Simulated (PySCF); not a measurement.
# ClFGe: the cost of one run

Computed with PySCF 2.14.0 and routines of our own; the level stands in each step. Atoms count from 0.

### 1 The starting structure

3 atoms, charge 0, multiplicity 3; geometry from: GFN2-xTB.

### 2 Open-shell or spin-flip excitations: unrestricted TDDFT M06-2X/def2-SVPD

The job: settings as JSON, then the geometry in Å.

```
{"job": {"kind": "uabs", "xc": "M06-2X", "basis": "def2-SVPD", "nstates": 10, "tda": false}, "charge": 0, "multiplicity": 3}
F     -1.615461    -0.470014    -0.002546
Ge    -0.171442     0.767460    -0.011701
Cl     1.798384    -0.299984     0.001694
```

Method: unrestricted TDDFT M06-2X/def2-SVPD, vertical, gas phase, core orbitals frozen in the response.

Started as:

```bash
OMP_NUM_THREADS=1 python excited_run.py task.json out
```

One launch serves the whole session: the jobs run in the order shown.

**Question.** How long does this first job take on 1 thread of Arm Neoverse V1, shared host, and how much memory does it need?

About 16 s, with a peak of 0.38 GiB.
